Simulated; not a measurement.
# CH7BN2: molecular dynamics

The plan is to follow the molecule's vibrations and see whether its bonds hold. The start is relaxed first. Runs: 150 steps of 0.5 fs under a Nosé-Hoover thermostat at 1500 K; 150 steps of 0.5 fs at constant energy, with velocities drawn for 300 K. SMILES of the start: CB(N)N.

Program: an electronic-structure code. Level of theory: RKS LDA/def2-SVP. These are calculated values, not measurements.

## Step 1: The system as given

Bond lengths: B1–N2 1.550 Å, N2–H3 1.060 Å, N2–H4 1.060 Å, B1–C5 1.600 Å, C5–H6 1.110 Å, C5–H7 1.110 Å, C5–H8 1.110 Å, B1–N9 1.550 Å, N9–H10 1.060 Å, N9–H11 1.060 Å. Angles (14 of 15 angles, heavy atoms first): N2–B1–C5 120.0°, N2–B1–N9 120.0°, C5–B1–N9 120.0°, B1–N2–H3 120.0°, B1–N2–H4 120.0°, B1–C5–H6 109.5°, B1–C5–H7 109.5°, B1–C5–H8 109.5°, B1–N9–H10 120.0°, B1–N9–H11 120.0°, H3–N2–H4 120.0°, H6–C5–H7 109.4°, H6–C5–H8 109.4°, H7–C5–H8 109.4°.

Structure file:

```xyz
11

B     0.0000    0.0000    0.0000
N     0.0000    0.0000    1.5500
H    -0.8770   -0.2713    2.0800
H     0.8770    0.2713    2.0800
C     1.3856    0.0000   -0.8000
H     1.7152   -1.0462   -0.9702
H     1.2491    0.5080   -1.7774
H     2.1552    0.5381   -0.2082
N    -1.3423    0.0000   -0.7750
H    -2.0112   -0.8164   -0.6764
H    -1.5914    0.8164   -1.4036
```

## Step 2: Preparing the start

input.yaml

```yaml
crystal:
  periodic: [false, false, false]
  atoms:
    - { symbol: B, position_ang: [0.0, 0.0, 0.0] }
    - { symbol: "N", position_ang: [0.0, 0.0, 1.55] }
    - { symbol: H, position_ang: [-0.877, -0.2713, 2.08] }
    - { symbol: H, position_ang: [0.877, 0.2713, 2.08] }
    - { symbol: C, position_ang: [1.3856, 0.0, -0.8] }
    - { symbol: H, position_ang: [1.7152, -1.0462, -0.9702] }
    - { symbol: H, position_ang: [1.2491, 0.508, -1.7774] }
    - { symbol: H, position_ang: [2.1552, 0.5381, -0.2082] }
    - { symbol: "N", position_ang: [-1.3423, 0.0, -0.775] }
    - { symbol: H, position_ang: [-2.0112, -0.8164, -0.6764] }
    - { symbol: H, position_ang: [-1.5914, 0.8164, -1.4036] }
basis:
  gaussian: { orbitals: def2-SVP }
hamiltonian:
  xc: lda
relax:
  f_tol: 0.02
  max_steps: 40
```

On the command line:

```bash
$ dft run input.yaml --threads 1 --pin off --max-ram 2048MiB --backend cpu --events-out ev --progress --plain --runs-dir out
```

The log of the run, shortened:

```text
Warning: RAYON_NUM_THREADS=1 ignored (pool sized by the plan → 1); use --threads N
[...]
Functional definition: SPW92
[...]
1062 factors; their error is unknown
[...]
mean field -4762.07103373 eV, -175.0028826419 hartree, gradient 6.3e-5 eV, S^2 0.000000; 0 other end points of the search recorded, 0 dependent functions left out
[...]
reference -4762.07106771 eV, -175.0028838905 hartree; 16, 16 occupied and 75, 75 virtual orbitals, 1062 factors
relax step   1: F+E_penalty+E_count = -4762.07103373 eV  Δ(F+E_penalty+E_count) = +0.000e0 eV  max|allowed force component| = 2.975e0 eV/Å  Δτ_max = 0.0000 Å  (27 SCF iters, accepted)
[...]
relax step   3: F+E_penalty+E_count = -4763.17544737 eV  Δ(F+E_penalty+E_count) = -3.044e-1 eV  max|allowed force component| = 1.077e0 eV/Å  Δτ_max = 0.1996 Å  (29 SCF iters, accepted)
[...]
relax step   5: F+E_penalty+E_count = -4763.43288877 eV  Δ(F+E_penalty+E_count) = -8.703e-2 eV  max|allowed force component| = 1.948e-1 eV/Å  Δτ_max = 0.2000 Å  (27 SCF iters, accepted)
[...]
relax step   7: F+E_penalty+E_count = -4763.45592004 eV  Δ(F+E_penalty+E_count) = -2.112e-3 eV  max|allowed force component| = 8.330e-2 eV/Å  Δτ_max = 0.0286 Å  (29 SCF iters, accepted)
[...]
relax step   8: F+E_penalty+E_count = -4763.45628871 eV  Δ(F+E_penalty+E_count) = -3.687e-4 eV  max|allowed force component| = 2.698e-2 eV/Å  Δτ_max = 0.0102 Å  (29 SCF iters, accepted)
[...]
relax step   9: F+E_penalty+E_count = -4763.45632497 eV  Δ(F+E_penalty+E_count) = -3.627e-5 eV  max|allowed force component| = 9.972e-3 eV/Å  Δτ_max = 0.0027 Å  (22 SCF iters, accepted)
1062 factors; their error is unknown
mean field -4763.45632497 eV, -175.0537911561 hartree, gradient 1.2e-5 eV, S^2 0.000000; 1 other end points of the search recorded, 0 dependent functions left out
[...]
reference -4763.45635775 eV, -175.0537923605 hartree; 16, 16 occupied and 75, 75 virtual orbitals, 1062 factors
Total energy: -4763.45635775 eV, -175.0537923605 hartree
Atom 0 at    -0.040383    -0.001340     0.023417 Å, force     0.002584    -0.000060    -0.004593 eV/Å
Atom 1 at    -0.026669    -0.103242     1.433445 Å, force     0.003452    -0.001052     0.009972 eV/Å
Atom 2 at    -0.860823    -0.219800     2.010598 Å, force    -0.000666     0.000243    -0.002130 eV/Å
Atom 3 at     0.842322    -0.080873     1.965996 Å, force    -0.001718     0.000505    -0.002951 eV/Å
Atom 4 at     1.323649     0.120581    -0.761850 Å, force     0.003224    -0.000902    -0.001506 eV/Å
Atom 5 at     1.715466    -0.888827    -1.020071 Å, force    -0.001719     0.000233     0.001309 eV/Å
Atom 6 at     1.215556     0.678250    -1.717050 Å, force    -0.000192     0.000496     0.002620 eV/Å
Atom 7 at     2.112025     0.629648    -0.166534 Å, force    -0.001469     0.000409    -0.001471 eV/Å
Atom 8 at    -1.258005    -0.033041    -0.694387 Å, force    -0.005436     0.000457    -0.003393 eV/Å
Atom 9 at    -2.177145    -0.143531    -0.263719 Å, force     0.000427    -0.000227    -0.000145 eV/Å
Atom 10 at    -1.285794     0.042075    -1.710646 Å, force     0.001513    -0.000103     0.002289 eV/Å
Dipole moment:    -0.232245    -0.048331     0.132947 e Å
```

It took 8.1 s on 1 thread of Intel Xeon 6975P-C (Granite Rapids), shared host; peak memory 0.13 GiB.

Step by step:

| step | energy from step 1 (eV) | largest force component (eV/Å) |
| --- | --- | --- |
| 1 | 0.0000 | 2.9750 |
| 2 | -0.8000 | 1.2985 |
| 3 | -1.1044 | 1.0774 |
| 4 | -1.2748 | 0.4804 |
| 5 | -1.3619 | 0.1948 |
| 6 | -1.3828 | 0.0934 |
| 7 | -1.3849 | 0.0833 |
| 8 | -1.3853 | 0.0270 |
| 9 | -1.3853 | 0.0100 |

Step 1 is the start.

After: Bond lengths: B1–N2 1.414 Å, N2–H3 1.021 Å, N2–H4 1.019 Å, B1–C5 1.579 Å, C5–H6 1.113 Å, C5–H7 1.111 Å, C5–H8 1.111 Å, B1–N9 1.414 Å, N9–H10 1.021 Å, N9–H11 1.019 Å. Angles (14 of 15 angles, heavy atoms first): N2–B1–C5 119.6°, N2–B1–N9 120.9°, C5–B1–N9 119.6°, B1–N2–H3 124.3°, B1–N2–H4 121.9°, B1–C5–H6 110.5°, B1–C5–H7 112.5°, B1–C5–H8 112.4°, B1–N9–H10 124.3°, B1–N9–H11 121.9°, H3–N2–H4 113.8°, H6–C5–H7 106.9°, H6–C5–H8 106.9°, H7–C5–H8 107.4°.

## Step 3: Run 1

150 steps of 0.5 fs under a Nosé-Hoover thermostat at 1500 K, from the relaxed start.

input.yaml

```yaml
crystal:
  periodic: [false, false, false]
  atoms:
    - { symbol: B, position_ang: [-0.040383, -0.00134, 0.023417] }
    - { symbol: "N", position_ang: [-0.026669, -0.103242, 1.433445] }
    - { symbol: H, position_ang: [-0.860823, -0.2198, 2.010598] }
    - { symbol: H, position_ang: [0.842322, -0.080873, 1.965996] }
    - { symbol: C, position_ang: [1.323649, 0.120581, -0.76185] }
    - { symbol: H, position_ang: [1.715466, -0.888827, -1.020071] }
    - { symbol: H, position_ang: [1.215556, 0.67825, -1.71705] }
    - { symbol: H, position_ang: [2.112025, 0.629648, -0.166534] }
    - { symbol: "N", position_ang: [-1.258005, -0.033041, -0.694387] }
    - { symbol: H, position_ang: [-2.177145, -0.143531, -0.263719] }
    - { symbol: H, position_ang: [-1.285794, 0.042075, -1.710646] }
basis:
  gaussian: { orbitals: def2-SVP }
hamiltonian:
  xc: lda
md:
  timestep: 0.5
  n_steps: 150
  ensemble: nvt_nose_hoover
  temperature: 1500.0
  initial_velocities: maxwell_boltzmann
  seed: 319020
  nose_hoover: { tau: 50.0, chain_length: 3 }
```

On the command line:

```bash
$ dft run input.yaml --threads 1 --pin off --max-ram 2048MiB --backend cpu --events-out ev --progress --plain --runs-dir out
```

The log of the run, shortened:

```text
Warning: RAYON_NUM_THREADS=1 ignored (pool sized by the plan → 1); use --threads N
[...]
Functional definition: SPW92
[...]
1062 factors; their error is unknown
[...]
mean field -4763.45633683 eV, -175.0537915920 hartree, gradient 3.6e-5 eV, S^2 0.000000; 0 other end points of the search recorded, 0 dependent functions left out
[...]
reference -4763.45636934 eV, -175.0537927866 hartree; 16, 16 occupied and 75, 75 virtual orbitals, 1062 factors
md step     0: t =     0.00 fs  T =  1500.0 K  F+E_penalty+E_count = -4763.45633683 eV  E_kin = 1.745010 eV  conserved = -4761.71132685 eV  (26 SCF iters)
[...]
md step    18: t =     9.00 fs  T =   700.5 K  F+E_penalty+E_count = -4762.50324756 eV  E_kin = 0.814876 eV  conserved = -4761.69890053 eV  (28 SCF iters)
[...]
md step    36: t =    18.00 fs  T =   828.1 K  F+E_penalty+E_count = -4762.62587992 eV  E_kin = 0.963334 eV  conserved = -4761.70529192 eV  (30 SCF iters)
[...]
md step    54: t =    27.00 fs  T =   469.2 K  F+E_penalty+E_count = -4762.13882441 eV  E_kin = 0.545853 eV  conserved = -4761.69581635 eV  (31 SCF iters)
[...]
md step    72: t =    36.00 fs  T =   945.4 K  F+E_penalty+E_count = -4762.56073583 eV  E_kin = 1.099765 eV  conserved = -4761.69726529 eV  (31 SCF iters)
md step    73: t =    36.50 fs  T =   902.7 K  F+E_penalty+E_count = -4762.50292244 eV  E_kin = 1.050151 eV  conserved = -4761.69691288 eV  (30 SCF iters)
md step    74: t =    37.00 fs  T =   886.0 K  F+E_penalty+E_count = -4762.47647038 eV  E_kin = 1.030739 eV  conserved = -4761.69753813 eV  (30 SCF iters)
```

## Step 4: More of the same log: dynamics from the start

The log, continued, shortened:

```text
md step    75: t =    37.50 fs  T =   888.4 K  F+E_penalty+E_count = -4762.47242049 eV  E_kin = 1.033470 eV  conserved = -4761.69843073 eV  (27 SCF iters)
[...]
md step    94: t =    47.00 fs  T =  1197.4 K  F+E_penalty+E_count = -4762.64033727 eV  E_kin = 1.393027 eV  conserved = -4761.70404140 eV  (29 SCF iters)
[...]
md step   113: t =    56.50 fs  T =   967.2 K  F+E_penalty+E_count = -4762.21307651 eV  E_kin = 1.125192 eV  conserved = -4761.69568589 eV  (30 SCF iters)
[...]
md step   132: t =    66.00 fs  T =  1372.7 K  F+E_penalty+E_count = -4762.55533123 eV  E_kin = 1.596885 eV  conserved = -4761.70498673 eV  (30 SCF iters)
[...]
md step   149: t =    74.50 fs  T =   944.1 K  F+E_penalty+E_count = -4761.91726647 eV  E_kin = 1.098351 eV  conserved = -4761.69314475 eV  (30 SCF iters)
[...]
Atom 1 at    -0.061452    -0.064723     1.369074 Å, force     0.830968     0.748299     0.673699 eV/Å
Atom 2 at    -0.875444    -0.264350     1.962355 Å, force    -0.156161     0.079971    -0.578706 eV/Å
Atom 3 at     0.667628     0.307285     1.978758 Å, force     0.343130    -0.059514    -0.043414 eV/Å
Atom 4 at     1.394989     0.130848    -0.746261 Å, force    -1.752503     0.423008    -3.384372 eV/Å
Atom 5 at     1.258010    -0.075508    -2.063124 Å, force     0.705819     1.101153     3.852710 eV/Å
Atom 6 at     1.810322     1.107866    -0.351111 Å, force     0.624860    -0.748056    -0.856192 eV/Å
Atom 7 at     1.799877    -0.795551    -0.336133 Å, force     0.889944    -0.204325     0.215137 eV/Å
Atom 8 at    -1.264092    -0.166035    -0.609588 Å, force    -3.833041     0.188729    -2.049915 eV/Å
Atom 9 at    -2.227746    -0.162242    -0.036289 Å, force     2.888748    -0.004897    -1.409357 eV/Å
Atom 10 at    -1.503066    -0.214167    -1.665811 Å, force     0.710196     0.148549     2.099395 eV/Å
Dipole moment:    -0.315941     0.048192     0.149949 e Å
```

Run time: 1.8 min. Hardware: 1 thread of Intel Xeon 6975P-C (Granite Rapids), shared host; peak memory 0.12 GiB.

## Step 5: The trajectory

One step in 6; energies are changes from step 0:

| time (fs) | T (K) | potential energy change (meV/atom) | conserved energy change (meV/atom) |
| --- | --- | --- | --- |
| 0.0 | 1500 | 0.0 | 0.00 |
| 3.0 | 752 | 80.4 | 1.24 |
| 6.0 | 859 | 69.1 | 0.94 |
| 9.0 | 700 | 86.6 | 1.13 |
| 12.0 | 888 | 67.3 | 0.77 |
| 15.0 | 412 | 119.3 | 1.29 |
| 18.0 | 828 | 75.5 | 0.55 |
| 21.0 | 275 | 137.0 | 2.02 |
| 24.0 | 862 | 75.8 | 0.63 |
| 27.0 | 469 | 119.8 | 1.41 |
| 30.0 | 1078 | 58.2 | 0.77 |
| 33.0 | 915 | 79.9 | 1.20 |
| 36.0 | 945 | 81.4 | 1.28 |
| 39.0 | 942 | 86.1 | 1.26 |
| 42.0 | 1612 | 20.5 | 0.32 |
| 45.0 | 964 | 96.1 | 1.56 |
| 48.0 | 933 | 104.3 | 1.12 |
| 51.0 | 794 | 122.3 | 1.16 |
| 54.0 | 1085 | 96.4 | 1.01 |
| 57.0 | 1076 | 101.8 | 0.90 |
| 60.0 | 711 | 145.5 | 1.60 |
| 63.0 | 729 | 146.6 | 1.57 |
| 66.0 | 1373 | 81.9 | 0.58 |
| 69.0 | 1248 | 99.9 | 0.96 |
| 72.0 | 1110 | 119.7 | 1.53 |
| 75.0 | 1039 | 130.3 | 1.54 |

time (fs), T (K) and a bar:
```
      0.0       1500 #############################
      3.5        768 ##########
      6.5        862 #############
     10.0        751 ##########
     13.0        835 ############
     16.5        416 ##
     19.5        740 ##########
     23.0        943 ###############
     26.0        355 
     29.5       1082 ##################
     32.5        862 #############
     36.0        945 ###############
     39.0        942 ###############
     42.5       1555 ##############################
     45.5       1073 ##################
     49.0        628 #######
     52.0       1016 #################
     55.5        898 ##############
     58.5       1061 ##################
     62.0        660 ########
     65.0       1198 #####################
     68.5       1099 ###################
     71.5       1246 ######################
     75.0       1039 #################
```

## Step 6: Frames from the trajectory

Extended XYZ, with forces in eV/Å:

```xyz
11
time_fs=9.5 T=706 dE=0.9480
B    -0.087   -0.106    0.077    1.807    1.376   -1.141
N    -0.021   -0.121    1.477   -0.811   -0.004    0.196
H    -0.793    0.254    2.046    0.173   -0.373   -0.077
H     0.884    0.138    1.829    0.619    0.105    0.549
C     1.280    0.145   -0.784   -3.463    2.535    2.230
H     1.635   -0.674   -1.192    2.063   -5.502   -2.179
H     1.288    0.762   -1.663   -0.947    1.160   -1.007
H     2.100    0.540   -0.277    1.934    0.948    1.848
N    -1.215   -0.060   -0.728   -0.948    0.236   -0.807
H    -2.171    0.127   -0.435   -0.265   -0.196    0.264
H    -1.037    0.323   -1.664   -0.162   -0.286    0.124
11
time_fs=19.0 T=879 dE=0.7744
B    -0.029   -0.117    0.072   -1.713    0.687   -0.062
N    -0.014   -0.124    1.533   -0.450    0.474   -1.360
H    -0.704    0.445    2.045   -0.407   -0.551   -0.246
H     0.871    0.221    1.880    0.841   -0.152    0.255
C     1.263    0.142   -0.796   -1.578   -1.059    0.697
H     1.581   -0.762   -1.302    0.237   -0.577   -0.773
H     0.909    0.925   -1.464    0.469    0.512   -0.647
H     2.041    0.429   -0.144    1.714    0.903    0.896
N    -1.231   -0.078   -0.789    1.567    0.396    1.048
H    -2.149    0.230   -0.459   -0.086   -0.190    0.098
H    -0.940    0.440   -1.637   -0.593   -0.443    0.095
11
time_fs=28.0 T=787 dE=0.9514
B    -0.061   -0.076    0.057    0.877   -0.134    1.310
N    -0.001   -0.096    1.529   -0.680   -0.195   -3.013
H    -0.835    0.270    1.967   -0.137    0.071    0.864
H     0.913    0.057    1.945   -0.048    0.147    0.334
C     1.250    0.107   -0.760    1.718   -0.179   -2.110
H     1.523   -0.791   -1.632   -0.608    2.463    2.403
H     0.924    1.069   -1.329    0.753   -1.113    0.193
H     2.174    0.466   -0.156   -0.886   -0.861   -0.794
N    -1.193   -0.081   -0.785   -2.444    0.975    0.375
H    -2.156    0.150   -0.401    1.149   -0.591   -0.364
H    -1.146    0.339   -1.741    0.307   -0.583    0.802
11
time_fs=37.5 T=888 dE=0.9839
B    -0.049   -0.032    0.077    0.091   -0.057   -2.511
N    -0.032   -0.057    1.432   -0.585   -0.119    2.707
H    -0.785   -0.090    2.109   -1.054   -0.004   -0.323
H     0.765   -0.097    2.036    1.445    0.025   -0.109
C     1.266    0.111   -0.731    3.833   -0.174   -3.629
H     1.426   -0.655   -1.779   -0.625    1.630    3.027
H     1.274    1.106   -1.340   -0.243   -0.919    0.911
H     2.373    0.145   -0.252   -2.285   -0.312   -0.535
N    -1.206   -0.062   -0.731   -2.039   -0.214    0.039
H    -2.175   -0.185   -0.304    1.433    0.236   -0.850
H    -1.193   -0.009   -1.779    0.030   -0.092    1.272
11
time_fs=47.0 T=1197 dE=0.8160
B    -0.009    0.015   -0.014   -0.793    0.369    2.763
N    -0.081   -0.021    1.460   -0.112    0.258   -2.760
H    -0.888   -0.492    1.871    0.217    0.001    0.345
H     0.835   -0.220    1.801    0.805   -0.341    1.232
C     1.377    0.149   -0.784   -0.797   -2.180    0.994
H     1.135   -0.689   -1.536    0.802    1.234   -0.106
H     1.515    1.195   -1.148    0.428   -0.552   -0.228
H     2.192   -0.342   -0.108   -0.758    1.229   -0.989
N    -1.266   -0.047   -0.660   -1.064   -1.764   -2.230
H    -2.159   -0.511   -0.294    1.592    0.983   -0.118
H    -1.166   -0.390   -1.663   -0.321    0.763    1.097
11
time_fs=56.0 T=895 dE=1.3228
B    -0.021    0.084    0.017    0.029    0.214   -1.586
N    -0.095   -0.002    1.426    0.998   -0.709    0.650
H    -0.752   -0.731    1.676   -1.056   -0.053    0.394
H     0.744   -0.330    1.926    0.264    0.672   -0.164
C     1.409    0.128   -0.797   -1.519    2.638    5.858
H     1.274   -0.371   -1.621   -0.688   -3.679   -5.493
H     1.934    1.015   -1.088    0.182    1.593   -0.125
H     2.094   -0.363   -0.123    0.778   -0.793    0.401
N    -1.310   -0.067   -0.655   -0.274   -2.232    0.578
H    -2.018   -0.621    0.007    1.495    1.528   -1.919
H    -1.277   -0.522   -1.621   -0.210    0.821    1.406
11
time_fs=65.5 T=1319 dE=0.9570
B    -0.041    0.164   -0.028    1.151   -1.694    0.574
N    -0.083   -0.036    1.408    0.701    0.792   -0.887
H    -0.845   -0.644    1.668   -0.419   -0.219    0.695
H     0.729   -0.066    2.035   -0.218    0.016   -0.270
C     1.389    0.113   -0.767   -0.943    0.826   -1.860
H     1.488   -0.217   -1.851   -0.872    0.032    0.556
H     2.032    0.987   -0.849    0.085    1.185    0.368
H     2.056   -0.561   -0.292    0.834   -1.397    1.248
N    -1.283   -0.116   -0.632   -2.656   -1.402    0.052
H    -2.035   -0.478    0.116    1.700    1.083   -2.284
H    -1.509   -0.458   -1.624    0.638    0.778    1.810
11
time_fs=75.0 T=1039 dE=1.4328
B    -0.008    0.120   -0.057   -1.252   -1.673    1.481
N    -0.061   -0.065    1.369    0.831    0.748    0.674
H    -0.875   -0.264    1.962   -0.156    0.080   -0.579
H     0.668    0.307    1.979    0.343   -0.059   -0.043
C     1.395    0.131   -0.746   -1.752    0.423   -3.384
H     1.258   -0.075   -2.063    0.706    1.101    3.853
H     1.810    1.108   -0.351    0.625   -0.748   -0.856
H     1.800   -0.796   -0.336    0.890   -0.204    0.215
N    -1.264   -0.166   -0.610   -3.833    0.189   -2.050
H    -2.228   -0.162   -0.036    2.889   -0.005   -1.409
H    -1.503   -0.214   -1.666    0.710    0.148    2.099
```

Reading of run 1. Against a set 1500 K the second half averages 1033 K with a spread of 243 K; 104 meV/atom has gone into potential energy, and a thermostat that acts over some 50 fs has not made it up in 75 fs. The conserved energy strays from its start by at most 2.02 meV/atom, 2.1 % of the mean kinetic energy, fair for a step of 0.5 fs. No bond forms or breaks.

## Step 7: Run 2

150 steps of 0.5 fs at constant energy, with velocities drawn for 300 K, from the relaxed start.

input.yaml, as its differences from that of step 3:

```diff
@@ -21,6 +21,5 @@
   n_steps: 150
-  ensemble: nvt_nose_hoover
-  temperature: 1500.0
+  ensemble: nve
+  temperature: 300.0
   initial_velocities: maxwell_boltzmann
-  seed: 319020
-  nose_hoover: { tau: 50.0, chain_length: 3 }
+  seed: 719418
```

On the command line:

```bash
$ dft run input.yaml --threads 1 --pin off --max-ram 2048MiB --backend cpu --events-out ev --progress --plain --runs-dir out
```

The log of the run, shortened:

```text
Warning: RAYON_NUM_THREADS=1 ignored (pool sized by the plan → 1); use --threads N
[...]
Functional definition: SPW92
[...]
1062 factors; their error is unknown
[...]
mean field -4763.45633683 eV, -175.0537915920 hartree, gradient 3.6e-5 eV, S^2 0.000000; 0 other end points of the search recorded, 0 dependent functions left out
[...]
reference -4763.45636934 eV, -175.0537927866 hartree; 16, 16 occupied and 75, 75 virtual orbitals, 1062 factors
md step     0: t =     0.00 fs  T =   300.0 K  F+E_penalty+E_count = -4763.45633683 eV  E_kin = 0.349002 eV  conserved = -4763.10733484 eV  (26 SCF iters)
[...]
md step    18: t =     9.00 fs  T =   164.8 K  F+E_penalty+E_count = -4763.29801116 eV  E_kin = 0.191667 eV  conserved = -4763.10634391 eV  (27 SCF iters)
[...]
md step    36: t =    18.00 fs  T =    96.8 K  F+E_penalty+E_count = -4763.21854867 eV  E_kin = 0.112660 eV  conserved = -4763.10588859 eV  (29 SCF iters)
[...]
md step    54: t =    27.00 fs  T =   184.5 K  F+E_penalty+E_count = -4763.32079561 eV  E_kin = 0.214590 eV  conserved = -4763.10620599 eV  (30 SCF iters)
[...]
md step    72: t =    36.00 fs  T =   166.2 K  F+E_penalty+E_count = -4763.29874155 eV  E_kin = 0.193308 eV  conserved = -4763.10543400 eV  (29 SCF iters)
md step    73: t =    36.50 fs  T =   192.5 K  F+E_penalty+E_count = -4763.32999387 eV  E_kin = 0.223897 eV  conserved = -4763.10609674 eV  (28 SCF iters)
md step    74: t =    37.00 fs  T =   210.9 K  F+E_penalty+E_count = -4763.35192771 eV  E_kin = 0.245373 eV  conserved = -4763.10655517 eV  (28 SCF iters)
```

(Continued in part 2 of 2.)
